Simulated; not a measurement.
# MoRu3: a trial structure relaxed, part 3 of 3

Where does this trial cell of MoRu3 go when cell and atoms are let free?

DFT PBE, scalar-relativistic, plane waves, PAW. The steps go on from the part before.

## 4. Spin check on a coarse mesh

input.yaml

```yaml
crystal:
  lattice:
    - [2.615404692, 0.0, 0.0]
    - [0.0, 4.4978779666, 0.0]
    - [0.0, 0.0, 6.9530105582]
  atoms:
    - { symbol: Mo, position: [0.5, 0.5, 0.5], spin: 1.0 }
    - { symbol: Ru, position: [0.0, 0.0, 0.1620182783], spin: 1.0 }
    - { symbol: Ru, position: [0.0, 0.0, 0.8379817217], spin: 1.0 }
    - { symbol: Ru, position: [0.0, 0.0, 0.5], spin: 1.0 }
basis:
  ecutwfc: 420
kpoints:
  mp_grid: { grid: [6, 4, 4] }
hamiltonian:
  xc: pbe
scf:
  occupations: { method: gaussian, width: 0.1 }
  lower_state_search: "off"
output:
  forces: true
  stress: true
  eigenvalues: true
  populations: true
magnetization:
  spin_polarized: true
```

On the command line:

```sh
$ dft run input.yaml --threads 1 --pin off --max-ram 2560MiB --backend cpu --events-out ev --progress --plain --runs-dir out
```

Log (excerpt; [...] marks lines left out):

```text
[...]
SCF converged after 26 iterations
Magnetization: 0.2750 μB (31.1375 up, 30.8625 down)
Absolute magnetization: 0.3183 μB (∫|ρ↑−ρ↓|, with the PAW one-centre terms)
Spin contamination: 0.0182 ħ² per cell (⟨S²⟩ above its minimum at these occupations)
[...]
        0.598353       0.000000       0.000000
        0.000000       0.196380       0.000000
        0.000000       0.000000      -0.199006
  P = ⅓ Tr σ = 0.1986 GPa (1.986 kbar)
--- Band table (eV; the first three rows and the last of 72) ---
[...]
--- Löwdin populations: 4 sites ---
  site symbol       q [e]    m [muB]
     0     Mo     13.8610    -0.0126
     1     Ru     15.9402     0.1448
     2     Ru     15.9402     0.1448
     3     Ru     16.0024    -0.0007
  spilling = 0.004132 (of n_electrons = 62.000000)
```

Run time: 18 s. Hardware: 1 thread of Intel Xeon Platinum 8488C (Sapphire Rapids), shared host; peak memory 0.51 GiB.

Site by site:

| atom | moment in the atom's sphere (μB) | Löwdin electrons |
| --- | --- | --- |
| Mo1 | -0.01 | 13.86 |
| Ru2 | 0.11 | 15.94 |
| Ru3 | 0.11 | 15.94 |
| Ru4 | 0.00 | 16.00 |

The Löwdin counts miss 0.26 of the 62 electrons, which the atomic orbitals do not span, so they are no charges.

The same cell is solved with trial moments on Mo and Ru. The largest site moment that stays is 0.11 μB and the cell's total 0.27 μB. The workflow keeps spin only above 0.25 μB on a site, so the next run goes without spin.

## 5. Relaxation on the finer mesh

The end of the coarse run is made exact in the group found at a tolerance of 0.06 Å and reduced to its primitive cell.

input.yaml

```yaml
crystal:
  lattice:
    - [2.615404692, 0.0, 0.0]
    - [0.0, 4.4978779666, 0.0]
    - [0.0, 0.0, 6.9530105582]
  atoms:
    - { symbol: Mo, position: [0.5, 0.5, 0.5] }
    - { symbol: Ru, position: [0.0, 0.0, 0.1620182783] }
    - { symbol: Ru, position: [0.0, 0.0, 0.8379817217] }
    - { symbol: Ru, position: [0.0, 0.0, 0.5] }
basis:
  ecutwfc: 420
kpoints:
  mp_grid: { grid: [18, 10, 8] }
hamiltonian:
  xc: pbe
scf:
  occupations: { method: gaussian, width: 0.1 }
output:
  forces: true
  stress: true
  eigenvalues: true
  write_density: true
  write_potential: true
  elf: true
  volumetric_format: npy
relax:
  adjacent_minimum: "off"
  f_tol: 0.01
  max_steps: 80
  cell: { stress_tol: 0.05 }
```

On the command line:

```sh
$ dft run input.yaml --threads 1 --pin off --max-ram 2560MiB --backend cpu --events-out ev --progress --plain --runs-dir out
```

Log:

```text
Warning: RAYON_NUM_THREADS=1 ignored (pool sized by the plan → 1); use --threads N
Engine: dft, x86_64-unknown-linux-gnu
Pseudopotentials: kind: paw
Pseudopotential: Mo, paw, valence charge 14, recommended cutoff 420 eV (normal), Mo.paw
Pseudopotential: Ru, paw, valence charge 16, recommended cutoff 420 eV (normal), Ru.paw
Functional definition: PBE
  parameter kappa = 0.804
  parameter beta = 0.06672455060314922
  exchange = pbe_x(kappa = kappa, mu = beta*pi^2/3)
  correlation = pbe_c(beta = beta)
Crystal: 4 atoms, lattice volume = 81.794 Å³
Basis set: ecut = 420 eV, 1617 PW (Γ), exchange–correlation on 36×64×96 points (8 copies of the dense FFT grid, shifted against one another)
Bands: 38, of which v1, the nominal top of the filled ones, is band 31 counted from 1 (30 counted from 0)
Symmetry: 8 space group operations
Space group: Pmmm (ITA 47), of the structure as read, at distance tolerance 4.3e-5 Å
k-points: 300 of 1440
Non-local potential: Mo, projectors of the file, l = 0: 3, l = 1: 2, l = 2: 2, l = 3: 1
Non-local potential: Ru, projectors of the file, l = 0: 3, l = 1: 2, l = 2: 2, l = 3: 1
PAW form: soft (Blöchl's): semilocal exchange-correlation on the pseudo side does not see the compensation charge
PAW one-centre angular grid: Mo, 590 points (default); XC on 64 Gauss nodes
PAW one-centre angular grid: Ru, 590 points (default); XC on 64 Gauss nodes
Initial density: superposition of atomic densities (neutral atoms: chi_scale 0, normalization atom), corrected by the library's trained network
Initial wavefunctions: pseudopotential atomic-orbital guess
Functional: x = pbe(κ = 0.804, μ = 0.2195149727645171), c = pbe(β = 0.06672455060314922)
SCF iter   1: F=—  HF=-22585.688982 eV  |F-HF|=—  |Δ(HF+E_count)|=         —  Δρ=1.42e-2  dr2=3.86e-1  ethr=1.77e-3  ⟨swp⟩=5.8  Hψ=40834  notcnv=0
preconditioner: auto → LDOS  [metal: Δε(μ)=0.001 eV  Ē_g=4.066 eV  σ=0.100 eV  W_gap=0.01  n_scr=20 (ndim 8)  ℏωp=22.5 eV  f_vac=0.088  D(μ)=6.43/eV (n_scr^D=70)  β→1.0]
SCF iter   2: F=—  HF=-22585.660134 eV  |F-HF|=—  |Δ(HF+E_count)|=   2.88e-2  Δρ=8.02e-3  dr2=5.34e-2  ethr=6.23e-4  ⟨swp⟩=2.8  Hψ=19858  notcnv=0  defer=311
SCF iter   3: F=—  HF=-22585.653102 eV  |F-HF|=—  |Δ(HF+E_count)|=   7.03e-3  Δρ=2.12e-3  dr2=4.28e-3  ethr=8.62e-5  ⟨swp⟩=2.0  Hψ=17651  notcnv=0  defer=311
SCF iter   4: F=—  HF=-22585.651996 eV  |F-HF|=—  |Δ(HF+E_count)|=   1.11e-3  Δρ=4.33e-4  dr2=1.34e-4  ethr=6.91e-6  ⟨swp⟩=2.0  Hψ=16845  notcnv=0  defer=311
SCF iter   5: F=—  HF=-22585.652009 eV  |F-HF|=—  |Δ(HF+E_count)|=   1.21e-5  Δρ=1.66e-4  dr2=1.44e-5  ethr=2.15e-7  ⟨swp⟩=2.0  Hψ=19853  notcnv=0  defer=311
SCF iter   6: F=—  HF=-22585.652115 eV  |F-HF|=—  |Δ(HF+E_count)|=   1.07e-4  Δρ=5.92e-5  dr2=1.97e-6  ethr=2.32e-8  ⟨swp⟩=2.0  Hψ=17219  notcnv=0  defer=168
SCF iter   7: F=-22585.652117 eV  HF=-22585.652117 eV  |F-HF|=3.12e-8  |Δ(HF+E_count)|=   1.72e-6  Δρ=1.10e-5  dr2=6.78e-8  ethr=1.61e-10  ⟨swp⟩=11.7  Hψ=87457  notcnv=0
SCF 1 converged in 7 iterations: F = -22585.652117 eV  dr2 = 6.78e-8
relax step   1: F+E_penalty+E_count = -22585.65211694 eV  Δ(F+E_penalty+E_count) = +0.000e0 eV  max|allowed force component| = 5.591e-2 eV/Å  Δτ_max = 0.0000 Å  P = +0.362 GPa  Ω = 81.794 Å³  (7 SCF iters, dr2 threshold 1.00e-7 eV, accepted)
Crystal: 4 atoms, lattice volume = 81.758 Å³
Basis set: ecut = 420 eV, 1625 PW (Γ), exchange–correlation on 36×64×96 points (8 copies of the dense FFT grid, shifted against one another)
Initial density: handed on by an earlier stage of this run
Initial wavefunctions: those handed on with the density
iter 1 solved again at ethr=1.23e-6 eV; its pass at ethr=3.10e-3 eV (dr2=7.64e-4 eV) is discarded
SCF iter   1: F=—  HF=-22585.656313 eV  |F-HF|=—  |Δ(HF+E_count)|=         —  Δρ=9.63e-4  dr2=7.12e-4  ethr=1.23e-6  ⟨swp⟩=2.1  Hψ=56815  notcnv=0
preconditioner: auto → LDOS  [metal: Δε(μ)=0.002 eV  Ē_g=4.031 eV  σ=0.100 eV  W_gap=0.01  n_scr=20 (ndim 8)  ℏωp=22.5 eV  f_vac=0.087  D(μ)=6.13/eV (n_scr^D=66)  β→1.0]
SCF iter   2: F=—  HF=-22585.656284 eV  |F-HF|=—  |Δ(HF+E_count)|=   2.85e-5  Δρ=3.50e-4  dr2=9.23e-5  ethr=1.15e-6  ⟨swp⟩=2.0  Hψ=16074  notcnv=0
SCF iter   3: F=—  HF=-22585.656345 eV  |F-HF|=—  |Δ(HF+E_count)|=   6.10e-5  Δρ=1.44e-4  dr2=1.61e-5  ethr=1.49e-7  ⟨swp⟩=2.0  Hψ=18594  notcnv=0
SCF iter   4: F=—  HF=-22585.656341 eV  |F-HF|=—  |Δ(HF+E_count)|=   4.27e-6  Δρ=4.12e-5  dr2=1.49e-6  ethr=2.59e-8  ⟨swp⟩=2.0  Hψ=16657  notcnv=0
SCF iter   5: F=-22585.656341 eV  HF=-22585.656341 eV  |F-HF|=9.19e-9  |Δ(HF+E_count)|=   2.25e-7  Δρ=7.74e-6  dr2=5.57e-8  ethr=6.45e-10  ⟨swp⟩=10.2  Hψ=86570  notcnv=0
the search or the solves at the SCF's close seem to have found levels that the self-consistency loop had missed (the run counts 1). By its estimate they hold under 1e-12 electrons; where the run keeps them, the occupations were computed again with them
SCF 2 converged in 5 iterations: F = -22585.656341 eV  dr2 = 5.57e-8
relax step   2: F+E_penalty+E_count = -22585.65634059 eV  Δ(F+E_penalty+E_count) = -4.224e-3 eV  max|allowed force component| = 1.557e-2 eV/Å  Δτ_max = 0.0008 Å  P = -0.063 GPa  Ω = 81.758 Å³  energy of the carried Pulay correction = +1.105e-5 eV  (5 SCF iters, dr2 threshold 4.00e-7 eV, accepted)
Crystal: 4 atoms, lattice volume = 81.714 Å³
iter 1 solved again at ethr=3.90e-8 eV; its pass at ethr=3.10e-3 eV (dr2=2.42e-5 eV) is discarded
SCF iter   1: F=—  HF=-22585.656293 eV  |F-HF|=—  |Δ(HF+E_count)|=         —  Δρ=1.03e-4  dr2=2.46e-5  ethr=3.90e-8  ⟨swp⟩=2.2  Hψ=46429  notcnv=0
preconditioner: auto → LDOS  [metal: Δε(μ)=0.001 eV  Ē_g=4.034 eV  σ=0.100 eV  W_gap=0.01  n_scr=20 (ndim 8)  ℏωp=22.5 eV  f_vac=0.086  D(μ)=6.12/eV (n_scr^D=66)  β→1.0]
SCF iter   2: F=—  HF=-22585.656371 eV  |F-HF|=—  |Δ(HF+E_count)|=   7.83e-5  Δρ=3.64e-5  dr2=9.22e-7  ethr=3.90e-8  ⟨swp⟩=1.1  Hψ=11431  notcnv=0
SCF iter   3: F=—  HF=-22585.656367 eV  |F-HF|=—  |Δ(HF+E_count)|=   4.20e-6  Δρ=1.74e-5  dr2=2.17e-7  ethr=1.49e-9  ⟨swp⟩=2.0  Hψ=19199  notcnv=0
SCF iter   4: F=-22585.656367 eV  HF=-22585.656367 eV  |F-HF|=3.51e-9  |Δ(HF+E_count)|=   5.00e-8  Δρ=3.12e-6  dr2=5.77e-9  ethr=3.76e-11  ⟨swp⟩=7.1  Hψ=79437  notcnv=0
SCF 3 converged in 4 iterations: F = -22585.656367 eV  dr2 = 5.77e-9
relax step   3: F+E_penalty+E_count = -22585.65636685 eV  Δ(F+E_penalty+E_count) = -2.626e-5 eV  max|allowed force component| = 7.611e-3 eV/Å  Δτ_max = 0.0003 Å  P = +0.029 GPa  Ω = 81.714 Å³  energy of the carried Pulay correction = +2.494e-5 eV  (4 SCF iters, dr2 threshold 2.33e-8 eV, accepted)
Basis set: ecut = 420 eV, 1617 PW (Γ), exchange–correlation on 36×60×96 points (8 copies of the dense FFT grid, shifted against one another)
Initial wavefunctions: pseudopotential atomic-orbital guess (no wavefunctions were taken with the density)
iter 1 solved again at ethr=1.41e-7 eV; its pass at ethr=3.10e-3 eV (dr2=8.76e-5 eV) is discarded
SCF iter   1: F=—  HF=-22585.656307 eV  |F-HF|=—  |Δ(HF+E_count)|=         —  Δρ=3.34e-5  dr2=7.71e-8  ethr=1.41e-7  ⟨swp⟩=4.0  Hψ=75979  notcnv=0
SCF iter   2: F=—  HF=-22585.656387 eV  |F-HF|=—  |Δ(HF+E_count)|=   8.07e-5  Δρ=8.07e-6  dr2=2.56e-8  ethr=1.24e-10  ⟨swp⟩=3.0  Hψ=23832  notcnv=0
SCF iter   3: F=—  HF=-22585.656387 eV  |F-HF|=—  |Δ(HF+E_count)|=   1.72e-8  Δρ=2.07e-6  dr2=1.51e-9  ethr=4.12e-11  ⟨swp⟩=2.0  Hψ=18820  notcnv=0
SCF iter   4: F=—  HF=-22585.656387 eV  |F-HF|=—  |Δ(HF+E_count)|=   9.84e-9  Δρ=4.97e-7  dr2=1.10e-10  ethr=2.43e-12  ⟨swp⟩=2.0  Hψ=19888  notcnv=0
SCF iter   5: F=-22585.656387 eV  HF=-22585.656387 eV  |F-HF|=1.46e-11  |Δ(HF+E_count)|=  3.24e-10  Δρ=1.76e-7  dr2=2.32e-11  ethr=1.00e-12  ⟨swp⟩=7.4  Hψ=58506  notcnv=0
SCF 4 converged in 5 iterations: F = -22585.656387 eV  dr2 = 2.32e-11
relax step   4: F+E_penalty+E_count = -22585.65638739 eV  Δ(F+E_penalty+E_count) = -2.054e-5 eV  max|allowed force component| = 7.525e-3 eV/Å  Δτ_max = 0.0000 Å  P = +0.029 GPa  Ω = 81.714 Å³  stress off target by 4.07e-2 GPa  SCF on the basis re-selected at this cell (its energy is not comparable with the rows above)  (5 SCF iters)
basis re-selected at this cell: Δ(F+E_penalty+E_count) = -2.054e-5 eV, ΔP = -0.000 GPa vs the last step (what re-selecting the basis moved, of the pressure what is left beyond the Pulay correction that the steps carried, after the strain that the cell walked since its last selection, with what the two solves' SCF thresholds leave and, on support functions, any second-order correction that the steps lacked; it is no measure of the basis error at this ecutwfc). The dense FFT grid was sized anew with the basis: this SCF ran on 18×30×48 points, the steps before it on 18×32×48, so part of this shift can come from that change (see relax.cell in the input reference). This SCF's stress stands 4.07e-2 GPa from its target on what of the cell is left free (relax.cell.stress_tol is 5.00e-2 GPa) and its largest allowed force component is 7.53e-3 eV/Å (relax.f_tol is 1.00e-2 eV/Å): within both
SCF converged after 5 iterations
Free energy (F): -22585.656387 eV
Harris-Foulkes:  -22585.656387 eV  (|F-HF|=1.46e-11)
Internal energy: -22585.625778 eV  (E = F + TS)
E sigma→0 (E₀):  -22585.641083 eV
Entropy (-TS):   -0.030609 eV (-7.652 meV/atom)
Fermi energy:    14.484491 eV
--- Per-component energies (eV) ---
  E_band       = -729.331239
  E_kinetic    = 1984.456808
  E_local      = -7880.485637  (includes V_loc(G=0)·N_el)
  E_nonlocal   = 1181.325120
  E_hartree    = 2869.357914
  E_xc         = -749.230582
  E_vxc        = -938.502764  (∫ρ·V_xc dr)
  E_paw        = -13587.312546  (= ΣΔE_a)
  E_vpaw       = -814.840081  (= ΣTr[D̂ρ^β])
  E_aug_tail   = -0.000523  (compensation charges beyond the density's cutoff)
  E_ewald      = -6403.736332
  E_smearing   = -0.030609  (= −TS)
  E_closure    = 0.000000  (closes the sum)
  Σ components = -22585.656387   (vs F -22585.656387, Δ=0.00e0)
--- Forces (eV/Å), atoms counted from 1 ---
  atom   1  Mo     0.00000000     0.00000000     0.00000000
  atom   2  Ru     0.00000000     0.00000000    -0.00752520
  atom   3  Ru     0.00000000     0.00000000     0.00752520
  atom   4  Ru    -0.00000000     0.00000000     0.00000000
  max |Σ_I F_I| component: 7.89e-31 eV/Å
--- Stress (GPa, compression-positive) ---
        0.040729       0.000000       0.000000
        0.000000       0.023429       0.000000
        0.000000       0.000000       0.023192
  P = ⅓ Tr σ = 0.0291 GPa (0.291 kbar)
--- Band table (eV; the first three rows and the last of 300) ---
  k-point 0: bands = ["-58.5884", "-58.3256", "-58.1570", "-46.8919", "-29.2733", "-29.1393", "-28.6428", "-28.1270", "-28.0782", "-27.9316", "-27.8909", "-27.7714", "-27.6493", "-21.0345", "-20.9470", "-20.1287", "7.9138", "8.6766", "9.0728", "9.6103", "9.9807", "10.7956", "11.0038", "11.5075", "12.4227", "12.6892", "13.0887", "13.1289", "13.1685", "14.1830", "14.2787", "14.7470", "15.1476", "15.2183", "15.3511", "16.1295", "16.4061", "16.7222"]
  k-point 1: bands = ["-58.5862", "-58.3315", "-58.1533", "-46.8919", "-29.4104", "-28.9682", "-28.6425", "-28.1260", "-28.0799", "-27.9302", "-27.8940", "-27.7693", "-27.6840", "-21.0345", "-20.9470", "-20.1287", "7.9589", "8.7569", "9.0778", "9.5346", "9.9192", "10.8418", "11.1654", "11.5247", "12.4231", "12.5251", "12.7738", "13.1197", "13.4334", "13.5611", "14.7412", "14.8711", "14.9374", "15.1532", "15.5898", "16.0549", "16.3308", "16.7015"]
  k-point 2: bands = ["-58.5805", "-58.3453", "-58.1451", "-46.8919", "-29.5528", "-28.7281", "-28.6418", "-28.1235", "-28.0840", "-27.9269", "-27.9012", "-27.7834", "-27.7645", "-21.0345", "-20.9470", "-20.1287", "8.0593", "8.9914", "9.1193", "9.3897", "9.7875", "10.9302", "11.5602", "11.5631", "11.9686", "12.4242", "12.5139", "12.7971", "13.1496", "14.0469", "14.3486", "14.7279", "15.1660", "15.3390", "16.0027", "16.0075", "16.0889", "16.6741"]
  k-point 299: bands = ["-58.4941", "-58.2888", "-58.0622", "-46.7259", "-29.5834", "-28.8279", "-28.5886", "-28.5363", "-28.3973", "-28.2975", "-28.0179", "-27.9714", "-27.8561", "-21.3722", "-20.8891", "-20.8456", "8.3100", "8.9560", "9.0488", "9.8307", "10.9707", "11.1980", "11.2089", "11.4886", "12.1092", "12.1452", "12.5035", "14.0312", "14.2429", "14.6961", "14.8500", "15.4664", "15.4737", "17.3219", "18.3553", "18.5593", "18.5606", "18.8720"]
--- Relaxed structure (3 steps of the walk, 3 accepted, 1 SCFs on fresh bases) ---
  F+E_penalty+E_count = -22585.65638739 eV   max|allowed force component| = 7.525e-3 eV/Å   (the final SCF, on the basis selected at the relaxed cell)
  cell:  # Å, volume = 81.7143 Å³
    - [2.627911612770926, 0.0, 0.0]
    - [0.0, 4.460477368589444, 0.0]
    - [0.0, 0.0, 6.971171100052676]
  atoms:
    - { symbol: Mo, position: [0.5, 0.5, 0.5] }
    - { symbol: Ru, position: [0.0, 2.676164680723693e-36, 0.16208688438343885] }
    - { symbol: Ru, position: [0.0, 2.676164680723693e-36, 0.8379131156165612] }
    - { symbol: Ru, position: [0.0, -2.676164680723693e-36, 0.5] }
```

Run time: 1.9 min. Hardware: 1 thread of Intel Xeon Platinum 8488C (Sapphire Rapids), shared host; peak memory 0.93 GiB.

Step by step:

| step | energy from step 1 (eV/cell) | largest force component (eV/Å) | pressure (GPa) | volume (Å³) |
| --- | --- | --- | --- | --- |
| 1 | 0.0000 | 0.0559 | 0.36 | 81.79 |
| 2 | -0.0042 | 0.0156 | -0.06 | 81.76 |
| 3 | -0.0042 | 0.0076 | 0.03 | 81.71 |
| 4 | -0.0043 | 0.0075 | 0.03 | 81.71 |

Step 1 is the start. Step 4 repeats the geometry before it on a plane-wave basis chosen anew for that cell, so its energy need not be comparable with the rows above.

|  | before | after | change |
| --- | --- | --- | --- |
| a (Å) | 2.615 | 2.628 | +0.5 % |
| b (Å) | 4.498 | 4.460 | -0.8 % |
| c (Å) | 6.953 | 6.971 | +0.3 % |
| volume (Å³/atom) | 20.45 | 20.43 | -0.1 % |
| shortest distance (Å) | 2.253 | 2.260 | +0.3 % |
| space group (0.01 Å) | Pmmm | Pmmm | same |

Forces and stress were held to the start's 8 operations: a distortion of lower symmetry was not tested.

Density in a lattice plane of the grid's cell (edges 2.63 and 4.46 Å, at 0.500 of the third edge), which holds Mo and Ru.

Values in e/Å³, 12 rows by 8 columns:
```
 8.16  6.33  2.49  0.63  0.39  0.63  2.49  6.33
 2.57  1.85  0.85  0.44  0.36  0.44  0.85  1.85
 0.58  0.54  0.49  0.50  0.52  0.50  0.49  0.54
 0.38  0.45  0.80  1.69  2.33  1.69  0.80  0.45
 0.41  0.64  2.16  4.81  5.92  4.81  2.16  0.64
 0.45  0.82  3.13  6.14  6.48  6.14  3.13  0.82
 0.41  0.64  2.16  4.81  5.92  4.81  2.16  0.64
 0.38  0.45  0.80  1.69  2.33  1.69  0.80  0.45
 0.58  0.54  0.49  0.50  0.52  0.50  0.49  0.54
 2.57  1.85  0.85  0.44  0.36  0.44  0.85  1.85
 8.16  6.33  2.49  0.63  0.39  0.63  2.49  6.33
10.09  8.66  3.78  0.81  0.42  0.81  3.78  8.66
```
Columns run along the first of these edges and rows up along the second, over one cell in 8 and 12 even steps from the bottom left corner. Atoms in the plane (fractional): Mo at (0.50, 0.50), Ru at (0.00, 1.00).

ELF in the same plane.

Ten even steps from '0' (0.21) to '9' (0.73):
```
46885111115886
88873112113788
77642122212467
33221122211223
11111111111111
22111244421112
32114799974112
21147999997411
21269975799621
21379952599731
21269975799621
21147999997411
32114799974112
22111244421112
11111111111111
33221122211223
77642122212467
88873112113788
46885111115886
03785101015873
```
Columns run along the first of these edges and rows up along the second, over one cell in 14 and 20 even steps from the bottom left corner. Atoms in the plane (fractional): Mo at (0.50, 0.50), Ru at (0.00, 1.00).

Both are smooth fields of the valence electrons: close to the nuclei they are not physical.

## 6. Changed: chi_scale 0.3, preconditioner resta

input.yaml

```yaml
crystal:
  lattice:
    - [2.6279116128, 0.0, 0.0]
    - [0.0, 4.4604773686, 0.0]
    - [0.0, 0.0, 6.9711711001]
  atoms:
    - { symbol: Mo, position: [0.5, 0.5, 0.5] }
    - { symbol: Ru, position: [0.0, 0.0, 0.1620868844] }
    - { symbol: Ru, position: [0.0, 0.0, 0.8379131156] }
    - { symbol: Ru, position: [0.0, 0.0, 0.5] }
basis:
  ecutwfc: 420
kpoints:
  mp_grid: { grid: [18, 10, 8] }
hamiltonian:
  xc: pbe
scf:
  occupations: { method: gaussian, width: 0.1 }
  initial_density: { chi_scale: 0.3 }
  mixing: { preconditioner: resta }
output:
  forces: true
  eigenvalues: true
  stress: true
```

On the command line:

```sh
$ dft run input.yaml --threads 1 --pin off --max-ram 2560MiB --backend cpu --events-out ev --progress --plain --runs-dir out
```

Log (excerpt; [...] marks lines left out):

```text
Warning: RAYON_NUM_THREADS=1 ignored (pool sized by the plan → 1); use --threads N
[...]
Pseudopotentials: kind: paw
Pseudopotential: Mo, paw, valence charge 14, recommended cutoff 420 eV (normal), Mo.paw
Pseudopotential: Ru, paw, valence charge 16, recommended cutoff 420 eV (normal), Ru.paw
Functional definition: PBE
[...]
Crystal: 4 atoms, lattice volume = 81.714 Å³
[...]
--- Forces (eV/Å), atoms counted from 1 ---
  atom   1  Mo     0.00000000     0.00000000     0.00000000
  atom   2  Ru     0.00000000     0.00000000    -0.00751612
  atom   3  Ru     0.00000000     0.00000000     0.00751612
  atom   4  Ru     0.00000000     0.00000000     0.00000000
[...]
--- Stress (GPa, compression-positive) ---
        0.040621       0.000000       0.000000
        0.000000       0.023415       0.000000
        0.000000       0.000000       0.023209
  P = ⅓ Tr σ = 0.0291 GPa (0.291 kbar)
--- Band table (eV; the first three rows and the last of 300) ---
[...]
```

Run time: 40 s. Hardware: 1 thread of Intel Xeon Platinum 8488C (Sapphire Rapids), shared host; peak memory 0.84 GiB.

| run | ending | energy change | pressure (GPa) | gap (eV) | force (eV/Å) | cycles | time |
| --- | --- | --- | --- | --- | --- | --- | --- |
| step 5 | converged | 0 | 0.0 | 0.00 | 0.01 | - | 1.9 min |
| variant | converged | 0.0 meV/atom | 0.0 | 0.00 | 0.01 | 14 | 40 s |

With the changed start and mixing the energy agrees within 0.5 meV/atom.

## 7. What came out

This closing draws on all 3 parts. Changes of volume or cell count from the first structure of part 1.

| quantity | value |
| --- | --- |
| symmetry at the end (tolerance 0.05 Å) | space group Pmmm (No. 47) |
| conventional cell | a = 2.628 Å, b = 4.460 Å, c = 6.971 Å, α = 90.00°, β = 90.00°, γ = 90.00° |
| volume | 20.43 Å³/atom |
| energy over the elements | +1.61 eV/atom |
| gap on the mesh | none (metal) |

**Reading.** The space group Pmmm (No. 47) is kept, and the volume per atom grows by 40.6 % from the first guess. With a positive formation energy it can't be a ground state. No finished test with a distortion of lower symmetry is shown, so the end may be a saddle point. Other magnetic orders were not searched.
